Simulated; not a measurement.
Crystal: SiC.

```xyz
2
Lattice="0.0000 2.4175 2.4175 2.4175 0.0000 2.4175 2.4175 2.4175 0.0000" Properties=species:S:1:pos:R:3 pbc="T T T"
Si    0.0000    0.0000    0.0000
C     2.4175    2.4175    2.4175
```

The cell was built by a generator and needn't be a form met in nature.

```yaml
Program: an electronic-structure code
Task: relaxation of cell and atoms
Functional: HSE03
Potentials_or_basis: built-in PAW
Cutoff: "420 eV (not typed: the program's choice for these potentials)"
k_mesh: 5 × 5 × 5
Occupations: fermi-dirac, width 0.05 eV
Spin: no spin polarisation
```

At the start: volume 14.13 Å³/atom.

Where does the relaxation end?

It ends after 11 steps and the volume is 8.04 Å³/atom (-43.1 %); space group Fm-3m (No. 225, to 0.05 Å).

The path:
| step | energy change (eV) | largest force (eV/Å) | volume (Å³) |
| --- | --- | --- | --- |
| 1 | 0.0000 | 0.0000 | 28.26 |
| 2 | -1.0869 | 0.0000 | 24.32 |
| 3 | -2.0311 | 0.0000 | 20.77 |
| 4 | -2.6433 | 0.0000 | 17.58 |
| 5 | -2.7334 | 0.0000 | 15.89 |
| 6 | -2.7349 | 0.0000 | 16.17 |
| 7 | -2.7354 | 0.0000 | 16.08 |
| 8 | -2.7354 | 0.0000 | 16.09 |
| 9 | -2.7327 | 0.0000 | 16.09 |
| 10 | -2.7327 | 0.0000 | 16.08 |
| 11 | -2.7327 | 0.0000 | 16.08 |

Final structure:
```
Si C
1.0
     0.00000    2.00330    2.00330
     2.00330    0.00000    2.00330
     2.00330    2.00330    0.00000
Si C
1 1
Direct
  0.00000 0.00000 0.00000
  0.50000 0.50000 0.50000
```

Caveat: the k mesh is coarse (spacing up to 0.45 Å⁻¹), so the values aren't converged, least of all with exact exchange; the volume moved by over 15 %; the plane-wave basis is chosen anew once the cell has moved, so the energies of steps on either side of that aren't comparable; the PAW data sets come from PBE, with cores solved anew for the run's functional, which leaves a small shift of forces and pressure.

A run of the HSE03 cell relaxation behind this (2 atoms in its input) took 37 s of wall time on 2 threads of AMD EPYC 7R32 (Zen 2), with a peak memory of 0.61 GiB. Command: `dft run input.yaml --threads 2 --pin off --max-ram 5632MiB --backend cpu --events-out ev --progress --plain --runs-dir out`. The host was shared with other jobs. The program was a development build.
